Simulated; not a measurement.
# C2H7BO (SMILES CCBO): levels of theory compared

Aim: a comparison of 4 runs (HSE06/def2-SVP, wB97M-V/def2-SVP, MP2/def2-SVP, CCSD/def2-SVP) of C2H7BO. 

Program for the calculation: unnamed code.

62 further runs of the same task are left out: 62 set aside as unsound or not needed.

**1. The system as given**

C2H7BO: 11 atoms, total charge 0, spin state singlet. SMILES: `CCBO`. The C1–H7 distance was set to 1.420 Å, away from the relaxed value.

Bond lengths: C1–C2 1.528 Å, C2–B3 1.569 Å, B3–O4 1.355 Å, C1–H5 1.093 Å, C1–H6 1.092 Å, C2–H8 1.098 Å, C2–H9 1.101 Å, B3–H10 1.202 Å, O4–H11 0.962 Å. Some angles: C1–C2–B3 114.3°, C2–B3–O4 123.5°, C1–C2–H8 110.4°, C1–C2–H9 108.7°, B3–C2–H8 111.8°, B3–C2–H9 105.8°, C2–C1–H5 111.4°, C2–C1–H6 111.9°, C2–B3–H10 121.4°, O4–B3–H10 115.1°. A long bond or contact: C1–H7 1.420 Å.

**2. A single-point energy at HSE06/def2-SVP (run 1)**

job.yaml reads:

```yaml
crystal:
  periodic: [false, false, false]
  atoms:
    - {symbol: C, position_ang: [-0.819735, 1.122011, 0.227608]}
    - {symbol: C, position_ang: [-0.411635, -0.318389, 0.532208]}
    - {symbol: B, position_ang: [0.580665, -0.941689, -0.511492]}
    - {symbol: O, position_ang: [0.511665, -2.226589, -0.934692]}
    - {symbol: H, position_ang: [-1.387135, 1.186611, -0.704392]}
    - {symbol: H, position_ang: [-1.441635, 1.545211, 1.019808]}
    - {symbol: H, position_ang: [0.322300, 1.954000, 0.082400]}
    - {symbol: H, position_ang: [-1.300835, -0.946689, 0.673808]}
    - {symbol: H, position_ang: [0.116765, -0.339689, 1.497808]}
    - {symbol: H, position_ang: [1.484765, -0.300289, -0.976492]}
    - {symbol: H, position_ang: [-0.225035, -2.711489, -0.550892]}
basis:
  gaussian:
    orbitals: def2-SVP
hamiltonian:
  xc: {name: HSE06}
accuracy: high
output: {orbitals: {seedname: orbitals}}
```

Launch:

```console
$ dft run job.yaml --threads 1 --pin off --max-ram 3480MiB --events-out events.jsonl --progress --plain --runs-dir runs
```

Log:

```text
Warning: RAYON_NUM_THREADS=1 ignored (pool sized by the plan → 1); use --threads N
Functional definition: HSE06
  name "HSE06"
  parameter a = 0.25
  parameter omega = 0.11/bohr
  exchange = pbe_x - a*pbe_x_sr(omega) + a*exact_x_sr(omega)
  correlation = pbe_c
2242 factors; integrals over basis functions are off by at most 3.6e-9 eV
100 factors; integrals over basis functions are off by at most 1.9e-9 eV
mean field evaluation 1: about -4894.2451 eV, gradient 5.9e1 eV
mean field evaluation 2: about -4887.8706 eV, gradient 7.9e1 eV
mean field evaluation 4: about -4902.1428 eV, gradient 3.8e0 eV
mean field evaluation 8: about -4902.1716 eV, gradient 2.1e-1 eV
mean field evaluation 16: about -4902.1717 eV, gradient 7.5e-6 eV
mean field -4902.17173780 eV, -180.1514885529 hartree, gradient 3.4e-8 eV, S^2 0.000000; 0 other end points of the search recorded, 0 dependent functions left out
reference -4902.17174132 eV, -180.1514886823 hartree; 16, 16 occupied and 75, 75 virtual orbitals, 2242 factors
Total energy: -4902.17174132 eV, -180.1514886823 hartree
```

Run time: 8.1 s. Hardware: 1 thread of Arm Neoverse V1, shared host; peak memory 0.31 GiB.

**3. A single-point energy at wB97M-V/def2-SVP (run 2)**

molecule.yaml reads:

```yaml
crystal:
  periodic: [false, false, false]
  atoms:
    - {symbol: C, position_ang: [-0.819735, 1.122011, 0.227608]}
    - {symbol: C, position_ang: [-0.411635, -0.318389, 0.532208]}
    - {symbol: B, position_ang: [0.580665, -0.941689, -0.511492]}
    - {symbol: O, position_ang: [0.511665, -2.226589, -0.934692]}
    - {symbol: H, position_ang: [-1.387135, 1.186611, -0.704392]}
    - {symbol: H, position_ang: [-1.441635, 1.545211, 1.019808]}
    - {symbol: H, position_ang: [0.322300, 1.954000, 0.082400]}
    - {symbol: H, position_ang: [-1.300835, -0.946689, 0.673808]}
    - {symbol: H, position_ang: [0.116765, -0.339689, 1.497808]}
    - {symbol: H, position_ang: [1.484765, -0.300289, -0.976492]}
    - {symbol: H, position_ang: [-0.225035, -2.711489, -0.550892]}
basis:
  gaussian: {orbitals: def2-SVP}
magnetization: {spin_polarized: false, initial_magnetization: 0}
hamiltonian: {xc: {name: wB97M-V}}
accuracy: high
output: {orbitals: {seedname: orbitals}}
```

Launch:

```console
$ dft run molecule.yaml --threads 1 --pin off --max-ram 3480MiB --events-out events.jsonl --progress --plain --runs-dir runs
```

Log, shortened:

```text
Warning: RAYON_NUM_THREADS=1 ignored (pool sized by the plan → 1); use --threads N
Functional definition: wB97M-V
  name "wB97M-V"
[...]
  gx(w, u) = 1 - cx + cx01*u + cx10*w
  gss(w, u) = css00 + css04*u^4 + css10*w + css20*w^2 + css43*w^4*u^3
  gos(w, u) = cos00 + cos10*w + (cos20 + cos21*u)*w^2 + (cos60 + cos61*u)*w^6
[...]
      + integral(e_c_pw_mod_opposite_spin*gos(b97_w_opposite, b97_u_opposite)) + vv10(b, c)
2242 factors; integrals over basis functions are off by at most 3.6e-9 eV
381 factors; integrals over basis functions are off by at most 2.6e-9 eV
[...]
mean field -4905.70127755 eV, -180.2811967462 hartree, gradient 6.7e-8 eV, S^2 0.000000; 0 other end points of the search recorded, 0 dependent functions left out
reference -4905.70128206 eV, -180.2811969120 hartree; 16, 16 occupied and 75, 75 virtual orbitals, 2242 factors
Total energy: -4905.70128206 eV, -180.2811969120 hartree
```

Run time: 61 s. Hardware: 1 thread of Arm Neoverse V1, shared host; peak memory 0.56 GiB.

Run 3 isn't shown in full; the table further down has it.

**4. The energy at CCSD/def2-SVP (run 4)**

input.yaml reads:

```yaml
crystal:
  periodic: [false, false, false]
  atoms:
    - {symbol: C, position_ang: [-0.819735, 1.122011, 0.227608]}
    - {symbol: C, position_ang: [-0.411635, -0.318389, 0.532208]}
    - {symbol: B, position_ang: [0.580665, -0.941689, -0.511492]}
    - {symbol: O, position_ang: [0.511665, -2.226589, -0.934692]}
    - {symbol: H, position_ang: [-1.387135, 1.186611, -0.704392]}
    - {symbol: H, position_ang: [-1.441635, 1.545211, 1.019808]}
    - {symbol: H, position_ang: [0.322300, 1.954000, 0.082400]}
    - {symbol: H, position_ang: [-1.300835, -0.946689, 0.673808]}
    - {symbol: H, position_ang: [0.116765, -0.339689, 1.497808]}
    - {symbol: H, position_ang: [1.484765, -0.300289, -0.976492]}
    - {symbol: H, position_ang: [-0.225035, -2.711489, -0.550892]}
basis:
  gaussian:
    orbitals: def2-SVP
magnetization:
  spin_polarized: false
correlation:
  method: ccsd
  frozen_orbitals: {B: 1, C: 1, H: 0, O: 1}
accuracy: high
scf:
  omitted_lower_state_checks: [cluster_reference, increment]
```

Launch:

```console
$ dft run input.yaml --threads 1 --pin off --max-ram 3480MiB --events-out events.jsonl --progress --plain --runs-dir runs
```

Log, shortened:

```text
Warning: RAYON_NUM_THREADS=1 ignored (pool sized by the plan → 1); use --threads N
Functional definition: HF
  name "HF"
[...]
2242 factors; integrals over basis functions are off by at most 3.6e-9 eV
[...]
mean field -4877.30501997 eV, -179.2376535279 hartree, gradient 1.7e-8 eV, S^2 0.000000; 0 other end points of the search recorded, 0 dependent functions left out
4 core orbitals not correlated: weight in the atoms' cores, before any rotation towards them, 1.000 or more for the frozen orbitals, at most 0.000 for the correlated occupied ones
reference -4877.30501997 eV, -179.2376535279 hartree; 12, 12 occupied and 75, 75 virtual orbitals, 2242 factors
second order -15.39930240 eV of doubles, -0.00000000 eV of singles
cycle   1  -16.18234086 eV  change   -7.8e-1 eV  update   9.0e-2
[...]
cycle  21  -16.71076458 eV  change   -1.9e-9 eV  update   2.8e-9
Total energy: -4894.01578455 eV, -179.8517627993 hartree
Checks for a lower state left out: cluster_reference, increment
```

It took 21 s on 1 thread of Arm Neoverse V1, shared host; peak memory 0.64 GiB.

**5. Overview of the runs**

| run | level | frozen core orbitals | energy (Eh) | wall time |
| --- | --- | --- | --- | --- |
| 1 | HSE06/def2-SVP | – | -180.151489 | 8.1 s |
| 2 | wB97M-V/def2-SVP | – | -180.281197 | 61 s |
| 3 | MP2/def2-SVP | 4 | -179.803567 | 3.6 s |
| 4 | CCSD/def2-SVP | 4 | -179.851763 | 21 s |

**6. Outcome**

| quantity | value |
| --- | --- |
| run 4: total energy | -179.85176 Eh |
| run 4: correlation energy (4 core orbitals frozen) | -614.1 mEh |
| run 4: T1 diagnostic | 0.012 |

**Reading.** Totals of different functionals can't be ranked against each other. All runs together took 93 s, the longest 61 s.
